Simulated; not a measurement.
# CuF: a trial structure relaxed, part 2 of 3

Where does CuF go from the start given, hexagonal BN type (P6_3/mmc, No. 194)?

DFT PBE, scalar-relativistic, plane waves, PAW.

### 3 A loose first relaxation

input.yaml reads:

```yaml
crystal:
  lattice:
    - [2.684798573, 0.0, 0.0]
    - [-1.3423992866, 2.3251037683, 0.0]
    - [0.0, 0.0, 7.1421883003]
  atoms:
    - { symbol: Cu, position: [0.3333333333, 0.6666666667, 0.25] }
    - { symbol: Cu, position: [0.6666666667, 0.3333333333, 0.75] }
    - { symbol: F, position: [0.3333333333, 0.6666666667, 0.75] }
    - { symbol: F, position: [0.6666666667, 0.3333333333, 0.25] }
basis:
  ecutwfc: 420
kpoints:
  mp_grid: { grid: [6, 6, 4] }
hamiltonian:
  xc: pbe
scf:
  occupations: { method: gaussian, width: 0.1 }
  lower_state_search: "off"
output:
  forces: true
  stress: true
  eigenvalues: true
relax:
  adjacent_minimum: "off"
  f_tol: 0.04
  max_steps: 70
  cell: { stress_tol: 0.4 }
```

On the command line:

```sh
> dft run input.yaml --threads 1 --pin off --max-ram 2560MiB --backend cpu --events-out ev --progress --plain --runs-dir out
```

The log of the run:

```text
Warning: RAYON_NUM_THREADS=1 ignored (pool sized by the plan → 1); use --threads N
Engine: dft, aarch64-unknown-linux-gnu
Pseudopotentials: kind: paw
Pseudopotential: Cu, paw, valence charge 19, recommended cutoff 420 eV (normal), Cu.paw
Pseudopotential: F, paw, valence charge 7, recommended cutoff 420 eV (normal), F.paw
Functional definition: PBE
  parameter kappa = 0.804
  parameter beta = 0.06672455060314922
  exchange = pbe_x(kappa = kappa, mu = beta*pi^2/3)
  correlation = pbe_c(beta = beta)
Crystal: 4 atoms, lattice volume = 44.585 Å³
Basis set: ecut = 420 eV, 881 PW (Γ), exchange–correlation on 36×36×96 points (8 copies of the dense FFT grid, shifted against one another)
Bands: 32, of which v1, the nominal top of the filled ones, is band 26 counted from 1 (25 counted from 0)
Symmetry: 24 space group operations
Space group: P63/mmc (ITA 194), of the structure as read, at distance tolerance 3.5e-5 Å
k-points: 21 of 144
Non-local potential: Cu, projectors of the file, l = 0: 3, l = 1: 2, l = 2: 3, l = 3: 1
Non-local potential: F, projectors of the file, l = 0: 2, l = 1: 2, l = 2: 1
PAW form: soft (Blöchl's): semilocal exchange-correlation on the pseudo side does not see the compensation charge
PAW one-centre angular grid: Cu, 590 points (default); XC on 64 Gauss nodes
PAW one-centre angular grid: F, 110 points (default); XC on 64 Gauss nodes
Initial density: superposition of atomic densities (neutral atoms: chi_scale 0, normalization atom), corrected by the library's trained network
Initial wavefunctions: pseudopotential atomic-orbital guess
Functional: x = pbe(κ = 0.804, μ = 0.2195149727645171), c = pbe(β = 0.06672455060314922)
SCF iter   1: F=—  HF=-14851.616942 eV  |F-HF|=—  |Δ(HF+E_count)|=         —  Δρ=1.64e-2  dr2=6.75e-2  ethr=1.77e-3  ⟨swp⟩=5.7  Hψ=2739  notcnv=0
preconditioner: auto → LDOS  [metal: Δε(μ)=0.022 eV  Ē_g=15.633 eV  σ=0.100 eV  W_gap=0.12  n_scr=12 (ndim 8)  ℏωp=33.4 eV  f_vac=0.272  D(μ)=1.94/eV (n_scr^D=12)  β→1.0]
SCF iter   2: F=—  HF=-14851.615265 eV  |F-HF|=—  |Δ(HF+E_count)|=   1.68e-3  Δρ=2.15e-2  dr2=1.10e-1  ethr=1.30e-4  ⟨swp⟩=2.0  Hψ=1481  notcnv=0  defer=31
SCF iter   3: F=—  HF=-14851.596884 eV  |F-HF|=—  |Δ(HF+E_count)|=   1.84e-2  Δρ=8.91e-3  dr2=2.19e-2  ethr=1.30e-4  ⟨swp⟩=2.1  Hψ=1286  notcnv=0  defer=31
SCF iter   4: F=—  HF=-14851.591085 eV  |F-HF|=—  |Δ(HF+E_count)|=   5.80e-3  Δρ=2.81e-3  dr2=2.60e-3  ethr=4.22e-5  ⟨swp⟩=2.1  Hψ=886  notcnv=0  defer=27
SCF iter   5: F=—  HF=-14851.590587 eV  |F-HF|=—  |Δ(HF+E_count)|=   4.98e-4  Δρ=5.60e-4  dr2=8.01e-5  ethr=5.01e-6  ⟨swp⟩=2.4  Hψ=972  notcnv=0  defer=27
SCF iter   6: F=—  HF=-14851.590542 eV  |F-HF|=—  |Δ(HF+E_count)|=   4.52e-5  Δρ=9.97e-5  dr2=3.10e-6  ethr=1.54e-7  ⟨swp⟩=2.1  Hψ=1018  notcnv=0  defer=26
SCF iter   7: F=—  HF=-14851.590545 eV  |F-HF|=—  |Δ(HF+E_count)|=   3.03e-6  Δρ=2.63e-5  dr2=1.82e-7  ethr=5.96e-9  ⟨swp⟩=2.0  Hψ=913  notcnv=0  defer=26
SCF iter   8: F=-14851.590545 eV  HF=-14851.590545 eV  |F-HF|=3.13e-9  |Δ(HF+E_count)|=   1.52e-7  Δρ=5.35e-6  dr2=6.80e-9  ethr=1.92e-10  ⟨swp⟩=7.0  Hψ=2921  notcnv=0
SCF 1 converged in 8 iterations: F = -14851.590545 eV  dr2 = 6.80e-9
relax step   1: F+E_penalty+E_count = -14851.59054512 eV  Δ(F+E_penalty+E_count) = +0.000e0 eV  max|allowed force component| = 1.272e-16 eV/Å  Δτ_max = 0.0000 Å  P = +164.017 GPa  Ω = 44.585 Å³  (8 SCF iters, dr2 threshold 1.00e-7 eV, accepted)
Crystal: 4 atoms, lattice volume = 49.063 Å³
Basis set: ecut = 420 eV, 983 PW (Γ), exchange–correlation on 36×36×96 points (8 copies of the dense FFT grid, shifted against one another)
Initial density: handed on by an earlier stage of this run
Initial wavefunctions: those handed on with the density
iter 1 solved again at ethr=1.62e-4 eV; its pass at ethr=3.10e-3 eV (dr2=8.44e-2 eV) is discarded
SCF iter   1: F=—  HF=-14856.998542 eV  |F-HF|=—  |Δ(HF+E_count)|=         —  Δρ=2.03e-2  dr2=8.40e-2  ethr=1.62e-4  ⟨swp⟩=1.0  Hψ=3571  notcnv=0
preconditioner: auto → LDOS  [metal: Δε(μ)=0.038 eV  Ē_g=14.444 eV  σ=0.100 eV  W_gap=0.21  n_scr=24 (ndim 8)  ℏωp=31.8 eV  f_vac=0.290  D(μ)=1.45/eV (n_scr^D=4)  β→1.0]
SCF iter   2: F=—  HF=-14857.008494 eV  |F-HF|=—  |Δ(HF+E_count)|=   9.95e-3  Δρ=2.22e-2  dr2=1.29e-1  ethr=1.62e-4  ⟨swp⟩=2.1  Hψ=1348  notcnv=0
SCF iter   3: F=—  HF=-14856.971876 eV  |F-HF|=—  |Δ(HF+E_count)|=   3.66e-2  Δρ=5.48e-3  dr2=8.49e-3  ethr=1.62e-4  ⟨swp⟩=2.0  Hψ=1309  notcnv=0
SCF iter   4: F=—  HF=-14856.970328 eV  |F-HF|=—  |Δ(HF+E_count)|=   1.55e-3  Δρ=1.33e-3  dr2=5.89e-4  ethr=1.63e-5  ⟨swp⟩=2.0  Hψ=1057  notcnv=0
SCF iter   5: F=—  HF=-14856.970338 eV  |F-HF|=—  |Δ(HF+E_count)|=   9.57e-6  Δρ=1.37e-4  dr2=8.81e-6  ethr=1.13e-6  ⟨swp⟩=2.1  Hψ=977  notcnv=0
SCF iter   6: F=—  HF=-14856.969819 eV  |F-HF|=—  |Δ(HF+E_count)|=   5.19e-4  Δρ=5.27e-5  dr2=7.22e-7  ethr=1.69e-8  ⟨swp⟩=2.0  Hψ=1105  notcnv=0
SCF iter   7: F=-14856.969819 eV  HF=-14856.969819 eV  |F-HF|=1.53e-8  |Δ(HF+E_count)|=   1.92e-7  Δρ=1.21e-5  dr2=4.75e-8  ethr=7.69e-10  ⟨swp⟩=6.5  Hψ=2895  notcnv=0
SCF 2 converged in 7 iterations: F = -14856.969819 eV  dr2 = 4.75e-8
relax step   2: F+E_penalty+E_count = -14856.96981897 eV  Δ(F+E_penalty+E_count) = -5.379e0 eV  max|allowed force component| = 1.370e-16 eV/Å  Δτ_max = 0.0000 Å  P = +100.299 GPa  Ω = 49.063 Å³  energy of the carried Pulay correction = -1.767e-2 eV  (7 SCF iters, dr2 threshold 4.00e-7 eV, accepted)
Crystal: 4 atoms, lattice volume = 53.724 Å³
Basis set: ecut = 420 eV, 1031 PW (Γ), exchange–correlation on 36×36×96 points (8 copies of the dense FFT grid, shifted against one another)
iter 1 solved again at ethr=7.28e-5 eV; its pass at ethr=3.10e-3 eV (dr2=3.78e-2 eV) is discarded
SCF iter   1: F=—  HF=-14860.380552 eV  |F-HF|=—  |Δ(HF+E_count)|=         —  Δρ=1.40e-2  dr2=3.73e-2  ethr=7.28e-5  ⟨swp⟩=1.2  Hψ=3720  notcnv=0
preconditioner: auto → LDOS  [metal: Δε(μ)=0.053 eV  Ē_g=13.540 eV  σ=0.100 eV  W_gap=0.28  n_scr=24 (ndim 8)  ℏωp=30.4 eV  f_vac=0.302  D(μ)=1.67/eV (n_scr^D=4)  β→1.0]
SCF iter   2: F=—  HF=-14860.397621 eV  |F-HF|=—  |Δ(HF+E_count)|=   1.71e-2  Δρ=2.12e-2  dr2=1.37e-1  ethr=7.17e-5  ⟨swp⟩=2.0  Hψ=1344  notcnv=0  recentre
SCF iter   3: F=—  HF=-14860.368348 eV  |F-HF|=—  |Δ(HF+E_count)|=   2.93e-2  Δρ=5.57e-3  dr2=7.40e-3  ethr=7.17e-5  ⟨swp⟩=2.0  Hψ=1332  notcnv=0
SCF iter   4: F=—  HF=-14860.366812 eV  |F-HF|=—  |Δ(HF+E_count)|=   1.54e-3  Δρ=2.08e-3  dr2=1.54e-3  ethr=1.42e-5  ⟨swp⟩=2.0  Hψ=1196  notcnv=0
SCF iter   5: F=—  HF=-14860.366705 eV  |F-HF|=—  |Δ(HF+E_count)|=   1.07e-4  Δρ=1.23e-4  dr2=2.88e-6  ethr=2.95e-6  ⟨swp⟩=2.0  Hψ=921  notcnv=0
SCF iter   6: F=—  HF=-14860.365604 eV  |F-HF|=—  |Δ(HF+E_count)|=   1.10e-3  Δρ=4.67e-5  dr2=6.06e-7  ethr=7.69e-10  ⟨swp⟩=8.0  Hψ=3541  notcnv=0
SCF iter   7: F=-14860.365605 eV  HF=-14860.365605 eV  |F-HF|=4.48e-8  |Δ(HF+E_count)|=   5.39e-7  Δρ=1.38e-5  dr2=8.22e-8  ethr=7.69e-10  ⟨swp⟩=5.0  Hψ=2645  notcnv=0
SCF 3 converged in 7 iterations: F = -14860.365605 eV  dr2 = 8.22e-8
relax step   3: F+E_penalty+E_count = -14860.36560493 eV  Δ(F+E_penalty+E_count) = -3.396e0 eV  max|allowed force component| = 1.266e-16 eV/Å  Δτ_max = 0.0000 Å  P = +56.937 GPa  Ω = 53.724 Å³  energy of the carried Pulay correction = -3.434e-2 eV  (7 SCF iters, dr2 threshold 4.00e-7 eV, accepted)
[... from here on, the SCF cycles and remarks between the steps are left out ...]
relax step   4: F+E_penalty+E_count = -14862.24274525 eV  Δ(F+E_penalty+E_count) = -1.877e0 eV  max|allowed force component| = 5.089e-17 eV/Å  Δτ_max = 0.0000 Å  P = +26.658 GPa  Ω = 58.231 Å³  energy of the carried Pulay correction = -4.903e-2 eV  (7 SCF iters, dr2 threshold 4.00e-7 eV, accepted)
relax step   5: F+E_penalty+E_count = -14863.04191914 eV  Δ(F+E_penalty+E_count) = -7.992e-1 eV  max|allowed force component| = 1.087e-16 eV/Å  Δτ_max = 0.0000 Å  P = +5.658 GPa  Ω = 59.887 Å³  energy of the carried Pulay correction = -5.396e-2 eV  (8 SCF iters, dr2 threshold 4.00e-7 eV, accepted)
relax step   6: F+E_penalty+E_count = -14863.17265586 eV  Δ(F+E_penalty+E_count) = -1.307e-1 eV  max|allowed force component| = 1.318e-16 eV/Å  Δτ_max = 0.0000 Å  P = +0.520 GPa  Ω = 58.254 Å³  energy of the carried Pulay correction = -4.878e-2 eV  (7 SCF iters, dr2 threshold 4.00e-7 eV, accepted)
relax step   7: F+E_penalty+E_count = -14863.22955825 eV  Δ(F+E_penalty+E_count) = -5.690e-2 eV  max|allowed force component| = 9.714e-17 eV/Å  Δτ_max = 0.0000 Å  P = -0.073 GPa  Ω = 55.597 Å³  energy of the carried Pulay correction = -4.012e-2 eV  (7 SCF iters, dr2 threshold 4.00e-7 eV, accepted)
relax step   8: F+E_penalty+E_count = -14863.24502549 eV  Δ(F+E_penalty+E_count) = -1.547e-2 eV  max|allowed force component| = 6.476e-17 eV/Å  Δτ_max = 0.0000 Å  P = +0.150 GPa  Ω = 53.458 Å³  energy of the carried Pulay correction = -3.284e-2 eV  (6 SCF iters, dr2 threshold 4.00e-7 eV, accepted)
relax step   9: F+E_penalty+E_count = -14864.04932085 eV  Δ(F+E_penalty+E_count) = -8.043e-1 eV  max|allowed force component| = 9.252e-17 eV/Å  Δτ_max = 0.0000 Å  P = +17.905 GPa  Ω = 53.458 Å³  stress off target by 2.57e1 GPa  SCF on the basis re-selected at this cell (its energy is not comparable with the rows above)  (9 SCF iters)
relax step  10: F+E_penalty+E_count = -14864.49522486 eV  Δ(F+E_penalty+E_count) = -4.459e-1 eV  max|allowed force component| = 9.946e-17 eV/Å  Δτ_max = 0.0000 Å  P = +6.450 GPa  Ω = 57.467 Å³  energy of the carried Pulay correction = -1.770e-2 eV  (7 SCF iters, dr2 threshold 4.00e-7 eV, accepted)
relax step  11: F+E_penalty+E_count = -14864.56835794 eV  Δ(F+E_penalty+E_count) = -7.313e-2 eV  max|allowed force component| = 1.434e-16 eV/Å  Δτ_max = 0.0000 Å  P = -1.171 GPa  Ω = 60.393 Å³  energy of the carried Pulay correction = -3.755e-2 eV  (7 SCF iters, dr2 threshold 4.00e-7 eV, accepted)
relax step  12: F+E_penalty+E_count = -14864.57489344 eV  Δ(F+E_penalty+E_count) = -6.536e-3 eV  max|allowed force component| = 1.249e-16 eV/Å  Δτ_max = 0.0000 Å  P = -0.087 GPa  Ω = 60.134 Å³  energy of the carried Pulay correction = -3.581e-2 eV  (7 SCF iters, dr2 threshold 4.00e-7 eV, accepted)
relax step  13: F+E_penalty+E_count = -14864.63586525 eV  Δ(F+E_penalty+E_count) = -6.097e-2 eV  max|allowed force component| = 1.874e-16 eV/Å  Δτ_max = 0.0000 Å  P = +0.794 GPa  Ω = 60.134 Å³  stress off target by 1.28e0 GPa  SCF on the basis re-selected at this cell (its energy is not comparable with the rows above)  (8 SCF iters)
relax step  14: F+E_penalty+E_count = -14864.64090772 eV  Δ(F+E_penalty+E_count) = -5.042e-3 eV  max|allowed force component| = 1.133e-16 eV/Å  Δτ_max = 0.0000 Å  P = +0.144 GPa  Ω = 59.874 Å³  energy of the carried Pulay correction = +8.116e-4 eV  (6 SCF iters, dr2 threshold 4.00e-7 eV, accepted)
iter 1 solved again at ethr=6.45e-8 eV; its pass at ethr=3.10e-3 eV (dr2=3.35e-5 eV) is discarded
SCF iter   1: F=—  HF=-14864.639918 eV  |F-HF|=—  |Δ(HF+E_count)|=         —  Δρ=3.35e-4  dr2=2.81e-6  ethr=6.45e-8  ⟨swp⟩=3.0  Hψ=4251  notcnv=0
preconditioner: auto → LDOS  [metal: Δε(μ)=0.095 eV  Ē_g=11.435 eV  σ=0.100 eV  W_gap=0.41  n_scr=22 (ndim 8)  ℏωp=28.8 eV  f_vac=0.190  D(μ)=2.33/eV (n_scr^D=22)  β→1.0]
SCF iter   2: F=—  HF=-14864.640777 eV  |F-HF|=—  |Δ(HF+E_count)|=   8.58e-4  Δρ=3.65e-5  dr2=6.00e-7  ethr=5.40e-9  ⟨swp⟩=2.0  Hψ=1056  notcnv=0
SCF iter   3: F=—  HF=-14864.640776 eV  |F-HF|=—  |Δ(HF+E_count)|=   8.49e-8  Δρ=1.22e-5  dr2=3.10e-8  ethr=1.15e-9  ⟨swp⟩=2.0  Hψ=865  notcnv=0
SCF iter   4: F=—  HF=-14864.640777 eV  |F-HF|=—  |Δ(HF+E_count)|=   8.62e-8  Δρ=1.03e-5  dr2=4.02e-8  ethr=5.96e-11  ⟨swp⟩=2.0  Hψ=1056  notcnv=0
SCF iter   5: F=—  HF=-14864.640777 eV  |F-HF|=—  |Δ(HF+E_count)|=   4.93e-9  Δρ=3.77e-6  dr2=4.02e-9  ethr=5.96e-11  ⟨swp⟩=2.3  Hψ=1063  notcnv=0
SCF iter   6: F=-14864.640777 eV  HF=-14864.640777 eV  |F-HF|=2.67e-10  |Δ(HF+E_count)|=  1.66e-10  Δρ=6.59e-7  dr2=2.76e-10  ethr=4.92e-12  ⟨swp⟩=4.0  Hψ=2043  notcnv=0
SCF 15 converged in 6 iterations: F = -14864.640777 eV  dr2 = 2.76e-10
relax step  15: F+E_penalty+E_count = -14864.64077650 eV  Δ(F+E_penalty+E_count) = +1.312e-4 eV  max|allowed force component| = 1.203e-16 eV/Å  Δτ_max = 0.0000 Å  P = +0.152 GPa  Ω = 59.874 Å³  stress off target by 2.81e-1 GPa  SCF on the basis re-selected at this cell (its energy is not comparable with the rows above)  (6 SCF iters)
basis re-selected at this cell: Δ(F+E_penalty+E_count) = +1.312e-4 eV, ΔP = +0.009 GPa vs the last step (what re-selecting the basis moved, of the pressure what is left beyond the Pulay correction that the steps carried, after the strain that the cell walked since its last selection, with what the two solves' SCF thresholds leave and, on support functions, any second-order correction that the steps lacked; it is no measure of the basis error at this ecutwfc). This SCF's stress stands 2.81e-1 GPa from its target on what of the cell is left free (relax.cell.stress_tol is 4.00e-1 GPa) and its largest allowed force component is 1.20e-16 eV/Å (relax.f_tol is 4.00e-2 eV/Å): within both
SCF converged after 6 iterations
Free energy (F): -14864.640777 eV
Harris-Foulkes:  -14864.640777 eV  (|F-HF|=2.67e-10)
Internal energy: -14864.629093 eV  (E = F + TS)
E sigma→0 (E₀):  -14864.634935 eV
Entropy (-TS):   -0.011684 eV (-2.921 meV/atom)
Fermi energy:    6.990105 eV
--- Per-component energies (eV) ---
  E_band       = -1089.702266
  E_kinetic    = 1010.025388
  E_local      = -11784.802441  (includes V_loc(G=0)·N_el)
  E_nonlocal   = 971.391483
  E_hartree    = 5121.015206
  E_xc         = -330.103629
  E_vxc        = -424.004383  (∫ρ·V_xc dr)
  E_paw        = -3763.803234  (= ΣΔE_a)
  E_vpaw       = -1104.349275  (= ΣTr[D̂ρ^β])
  E_aug_tail   = 0.004727  (compensation charges beyond the density's cutoff)
  E_ewald      = -6088.356592
  E_smearing   = -0.011684  (= −TS)
  E_closure    = 0.000000  (closes the sum)
  Σ components = -14864.640777   (vs F -14864.640777, Δ=0.00e0)
--- Forces (eV/Å), atoms counted from 1 ---
  atom   1  Cu     0.00000000    -0.00000000     0.00000000
  atom   2  Cu    -0.00000000     0.00000000     0.00000000
  atom   3  F     -0.00000000     0.00000000     0.00000000
  atom   4  F      0.00000000    -0.00000000     0.00000000
  max |Σ_I F_I| component: 5.55e-17 eV/Å
--- Stress (GPa, compression-positive) ---
        0.281365      -0.000000       0.000000
       -0.000000       0.281365       0.000000
        0.000000       0.000000      -0.105752
  P = ⅓ Tr σ = 0.1523 GPa (1.523 kbar)
--- Band table (eV; the first three rows and the last of 21) ---
  k-point 0: bands = ["-103.7957", "-103.7956", "-61.3115", "-61.3095", "-61.1966", "-61.1966", "-61.1962", "-61.1962", "-17.5190", "-17.3841", "0.4337", "0.4337", "0.4997", "0.5467", "0.5467", "1.8914", "5.0082", "5.8230", "5.8230", "6.0260", "6.0553", "6.0553", "6.2042", "6.9682", "6.9682", "6.9826", "6.9826", "9.9869", "11.2850", "18.3458", "18.3458", "18.7790"]
  k-point 1: bands = ["-103.7957", "-103.7957", "-61.3112", "-61.3098", "-61.1965", "-61.1965", "-61.1963", "-61.1963", "-17.4991", "-17.4038", "0.4484", "0.4484", "0.5285", "0.5285", "0.6157", "1.5373", "5.5704", "5.8622", "5.8622", "6.0266", "6.0266", "6.0432", "6.2896", "6.9700", "6.9700", "6.9801", "6.9801", "8.7498", "12.7656", "18.0540", "18.3285", "18.3285"]
  k-point 2: bands = ["-103.7958", "-103.7958", "-61.3105", "-61.3105", "-61.1964", "-61.1964", "-61.1964", "-61.1964", "-17.4513", "-17.4513", "0.4868", "0.4868", "0.4868", "0.4868", "0.9786", "0.9786", "5.9497", "5.9497", "5.9497", "5.9497", "6.0315", "6.0315", "6.9747", "6.9747", "6.9747", "6.9747", "7.2017", "7.2017", "15.1565", "15.1565", "18.3912", "18.3912"]
  k-point 20: bands = ["-103.7956", "-103.7956", "-61.3104", "-61.3104", "-61.1977", "-61.1977", "-61.1973", "-61.1973", "-17.3420", "-17.3420", "0.0104", "0.0104", "0.4191", "0.4191", "1.2905", "1.2905", "5.6079", "5.6079", "5.8867", "5.8867", "6.1880", "6.1880", "6.2411", "6.2411", "6.2570", "6.2570", "12.1411", "12.1411", "12.6340", "12.6340", "13.1345", "13.1345"]
--- Relaxed structure (12 steps of the walk, 12 accepted, 3 SCFs on fresh bases) ---
  F+E_penalty+E_count = -14864.64077650 eV   max|allowed force component| = 1.203e-16 eV/Å   (the final SCF, on the basis selected at the relaxed cell)
  cell:  # Å, volume = 59.8741 Å³
    - [3.5292113054456045, 7.589358247462169e-11, 0.0]
    - [-1.764605652788528, 3.056386645801189, 0.0]
    - [0.0, 0.0, 5.5507704091536985]
  atoms:
    - { symbol: Cu, position: [0.33333333333333337, 0.6666666666666666, 0.25] }
    - { symbol: Cu, position: [0.6666666666666667, 0.3333333333333333, 0.7500000000000001] }
    - { symbol: F, position: [0.33333333333333337, 0.6666666666666666, 0.7500000000000001] }
    - { symbol: F, position: [0.6666666666666667, 0.3333333333333333, 0.25] }
```

Wall time 29 s (1 thread of Arm Neoverse V2, shared host); peak memory 0.33 GiB.

Step by step:

| step | E - E(step 1) (eV/cell) | largest force component (eV/Å) | pressure (GPa) | volume (Å³) |
| --- | --- | --- | --- | --- |
| 1 | 0.0000 | 0.0000 | 164.02 | 44.58 |
| 2 | -5.3793 | 0.0000 | 100.30 | 49.06 |
| 3 | -8.7751 | 0.0000 | 56.94 | 53.72 |
| 4 | -10.6522 | 0.0000 | 26.66 | 58.23 |
| 5 | -11.4514 | 0.0000 | 5.66 | 59.89 |
| 6 | -11.5821 | 0.0000 | 0.52 | 58.25 |
| 7 | -11.6390 | 0.0000 | -0.07 | 55.60 |
| 8 | -11.6545 | 0.0000 | 0.15 | 53.46 |
| 9 | -12.4588 | 0.0000 | 17.91 | 53.46 |
| 10 | -12.9047 | 0.0000 | 6.45 | 57.47 |
| 11 | -12.9778 | 0.0000 | -1.17 | 60.39 |
| 12 | -12.9843 | 0.0000 | -0.09 | 60.13 |
| 13 | -13.0453 | 0.0000 | 0.79 | 60.13 |
| 14 | -13.0504 | 0.0000 | 0.14 | 59.87 |
| 15 | -13.0502 | 0.0000 | 0.15 | 59.87 |

Step 1 is the start. Steps 9, 13, 15 each repeat the geometry before them on a plane-wave basis chosen anew, so the energy can jump there without any move.

|  | before | after | change |
| --- | --- | --- | --- |
| a (Å) | 2.685 | 3.529 | +31.5 % |
| b (Å) | 2.685 | 3.529 | +31.5 % |
| c (Å) | 7.142 | 5.551 | -22.3 % |
| volume (Å³/atom) | 11.15 | 14.97 | +34.3 % |
| shortest distance (Å) | 1.550 | 2.038 | +31.5 % |
| space group (0.01 Å) | P6_3/mmc | P6_3/mmc | same |

The run keeps the 24 symmetry operations of the start, so it could not have lowered the symmetry.

[end of part 2 of 3]
